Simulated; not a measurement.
**SiBrClF₂: geometry optimisation**

The task: find the minimum of SiBrClF₂ nearest to the start.

Computed with an electronic-structure code. Level: RKS PBE0-D4/def2-SVPD.

## (1) The system as given

5 atoms, charge 0, spin multiplicity 1.

Atoms are counted from 1 here; the program's logs count them from 0.

Bond lengths: F1–Si2 1.626 Å, Si2–F3 1.626 Å, Si2–Cl4 2.045 Å, Si2–Br5 2.192 Å. Angles: F1–Si2–F3 107.2°, F1–Si2–Cl4 108.8°, F1–Si2–Br5 109.6°, F3–Si2–Cl4 108.8°, F3–Si2–Br5 109.6°, Cl4–Si2–Br5 112.7°.

Geometry (Å):

```xyz
5
charge 0, multiplicity 1
F     1.34582   -1.01625    0.14995
Si    0.02534   -0.07155    0.05412
F    -0.70353   -0.11422    1.50732
Cl   -1.24422   -0.85613   -1.34403
Br    0.62648    1.98465   -0.40875
```

## (2) Relaxation

Input file input.yaml:

```yaml
crystal:
  periodic: [false, false, false]
  atoms:
    - { symbol: F, position_ang: [1.345823, -1.01625, 0.149947] }
    - { symbol: Si, position_ang: [0.025341, -0.071548, 0.054117] }
    - { symbol: F, position_ang: [-0.703527, -0.114219, 1.507319] }
    - { symbol: Cl, position_ang: [-1.244221, -0.856131, -1.344032] }
    - { symbol: Br, position_ang: [0.626485, 1.984647, -0.408751] }
basis:
  gaussian: { orbitals: def2-SVPD }
hamiltonian:
  xc: pbe0
  dispersion: d4
output:
  forces: true
relax:
  f_tol: 0.003
  max_steps: 120
```

Launch:

```bash
$ dft run input.yaml --threads 1 --pin off --max-ram 2560MiB --backend cpu --events-out ev --progress --plain --runs-dir out
```

Standard output:

```text
Warning: RAYON_NUM_THREADS=1 ignored (pool sized by the plan → 1); use --threads N
The last accepted step is kept in <dir> (removed where the run ends without a failure and the disk answers)
Engine: dft, aarch64-unknown-linux-gnu
Functional definition: PBE0
  parameter a = 0.25
  parameter kappa = 0.804
  parameter beta = 0.06672455060314922
  exchange = (1 - a)*pbe_x(kappa = kappa, mu = beta*pi^2/3) + a*exact_x
  correlation = pbe_c(beta = beta)
1361 factors; integrals over basis functions are off by at most 2.9e-4 eV
mean field evaluation 1: about -95844.2555 eV, gradient 4.3e1 eV
mean field evaluation 2: about -95839.6462 eV, gradient 7.0e1 eV
mean field evaluation 4: about -95847.1793 eV, gradient 1.4e0 eV
mean field evaluation 8: about -95847.1899 eV, gradient 1.1e-2 eV
mean field -95847.18985640 eV, -3522.3192596639 hartree, gradient 5.0e-5 eV, S^2 0.000000; 0 other end points of the search recorded, 0 dependent functions left out
the calculation of the forces begins
reference -95847.18989856 eV, -3522.3192612134 hartree; 42, 42 occupied and 96, 96 virtual orbitals, 1361 factors
relax step   1: F+E_penalty+E_count = -95847.33988703 eV  Δ(F+E_penalty+E_count) = +0.000e0 eV  max|allowed force component| = 6.165e-1 eV/Å  Δτ_max = 0.0000 Å  (24 SCF iters, accepted)
these checks for a lower state are left out or cut short: starts, cluster_reference, orbital_swaps, neighbouring_geometries, increment
1361 factors; integrals over basis functions are off by at most 2.8e-4 eV
mean field evaluation 16: about -95847.1996 eV, gradient 6.7e-3 eV
mean field -95847.20557417 eV, -3522.3198372815 hartree, gradient 7.9e-6 eV, S^2 0.000000; 0 other end points of the search recorded, 0 dependent functions left out
the calculation of the forces begins
reference -95847.20561614 eV, -3522.3198388239 hartree; 42, 42 occupied and 96, 96 virtual orbitals, 1361 factors
relax step   2: F+E_penalty+E_count = -95847.35639252 eV  Δ(F+E_penalty+E_count) = -1.651e-2 eV  max|allowed force component| = 3.847e-1 eV/Å  Δτ_max = 0.0210 Å  (28 SCF iters, accepted)
these checks for a lower state are left out or cut short: starts, cluster_reference, orbital_swaps, neighbouring_geometries, increment
1361 factors; integrals over basis functions are off by at most 2.8e-4 eV
mean field -95847.20967564 eV, -3522.3199880075 hartree, gradient 8.7e-5 eV, S^2 0.000000; 0 other end points of the search recorded, 0 dependent functions left out
the calculation of the forces begins
reference -95847.20971759 eV, -3522.3199895492 hartree; 42, 42 occupied and 96, 96 virtual orbitals, 1361 factors
relax step   3: F+E_penalty+E_count = -95847.36054311 eV  Δ(F+E_penalty+E_count) = -4.151e-3 eV  max|allowed force component| = 7.758e-2 eV/Å  Δτ_max = 0.0094 Å  (27 SCF iters, accepted)
these checks for a lower state are left out or cut short: starts, cluster_reference, orbital_swaps, neighbouring_geometries, increment
1361 factors; integrals over basis functions are off by at most 2.8e-4 eV
mean field -95847.20980414 eV, -3522.3199927299 hartree, gradient 8.7e-5 eV, S^2 0.000000; 0 other end points of the search recorded, 0 dependent functions left out
the calculation of the forces begins
reference -95847.20984609 eV, -3522.3199942714 hartree; 42, 42 occupied and 96, 96 virtual orbitals, 1361 factors
relax step   4: F+E_penalty+E_count = -95847.36069019 eV  Δ(F+E_penalty+E_count) = -1.471e-4 eV  max|allowed force component| = 1.173e-2 eV/Å  Δτ_max = 0.0030 Å  (26 SCF iters, accepted)
these checks for a lower state are left out or cut short: starts, cluster_reference, orbital_swaps, neighbouring_geometries, increment
1361 factors; integrals over basis functions are off by at most 2.8e-4 eV
mean field evaluation 32: about -95847.2041 eV, gradient 9.3e-2 eV
mean field -95847.20981214 eV, -3522.3199930238 hartree, gradient 2.4e-5 eV, S^2 0.000000; 0 other end points of the search recorded, 0 dependent functions left out
the calculation of the forces begins
reference -95847.20985408 eV, -3522.3199945654 hartree; 42, 42 occupied and 96, 96 virtual orbitals, 1361 factors
relax step   5: F+E_penalty+E_count = -95847.36069716 eV  Δ(F+E_penalty+E_count) = -6.968e-6 eV  max|allowed force component| = 1.623e-3 eV/Å  Δτ_max = 0.0006 Å  (19 SCF iters, accepted)
1361 factors; integrals over basis functions are off by at most 2.8e-4 eV
mean field -95847.20981214 eV, -3522.3199930238 hartree, gradient 2.4e-5 eV, S^2 0.000000; 1 other end points of the search recorded, 0 dependent functions left out
the calculation of the forces begins
reference -95847.20985408 eV, -3522.3199945654 hartree; 42, 42 occupied and 96, 96 virtual orbitals, 1361 factors
Total energy: -95847.36073911 eV, -3522.3255394876 hartree
Atom 0 at     1.330925    -1.005339     0.151114 Å, force    -0.000264    -0.000258     0.001623 eV/Å
Atom 1 at     0.025674    -0.073226     0.054388 Å, force    -0.000666     0.000526    -0.001336 eV/Å
Atom 2 at    -0.693285    -0.113625     1.490819 Å, force     0.001260    -0.000892     0.000640 eV/Å
Atom 3 at    -1.233605    -0.847742    -1.332756 Å, force    -0.000092     0.000484    -0.000493 eV/Å
Atom 4 at     0.620192     1.966431    -0.404965 Å, force    -0.000238     0.000141    -0.000434 eV/Å
Dipole moment:    -0.033584     0.160481    -0.157562 e Å
```

Run time: 43 s. Hardware: 1 thread of Arm Neoverse V2, shared host; peak memory 0.38 GiB.

Energy and force along the way:

| step | energy from step 1 (eV) | largest force component (eV/Å) |
| --- | --- | --- |
| 1 | 0.0000 | 0.6165 |
| 2 | -0.0165 | 0.3847 |
| 3 | -0.0207 | 0.0776 |
| 4 | -0.0208 | 0.0117 |
| 5 | -0.0208 | 0.0016 |

Bond lengths before and after, largest changes first:

| bond | before (Å) | after (Å) | change (Å) |
| --- | --- | --- | --- |
| F1–Si2 | 1.626 | 1.607 | -0.020 |
| Si2–F3 | 1.626 | 1.607 | -0.019 |
| Si2–Br5 | 2.192 | 2.174 | -0.018 |
| Si2–Cl4 | 2.045 | 2.027 | -0.018 |

## (3) Outcome

| quantity | value |
| --- | --- |
| energy gained | 0.0208 eV |
| root mean square move | 0.017 Å |
| dipole moment | 1.09 D |

**Reading.** Bond lengths: F1–Si2 1.607 Å, Si2–F3 1.607 Å, Si2–Cl4 2.027 Å, Si2–Br5 2.174 Å. Angles: F1–Si2–F3 107.2°, F1–Si2–Cl4 108.9°, F1–Si2–Br5 109.6°, F3–Si2–Cl4 108.9°, F3–Si2–Br5 109.6°, Cl4–Si2–Br5 112.6°. No frequencies were computed here.
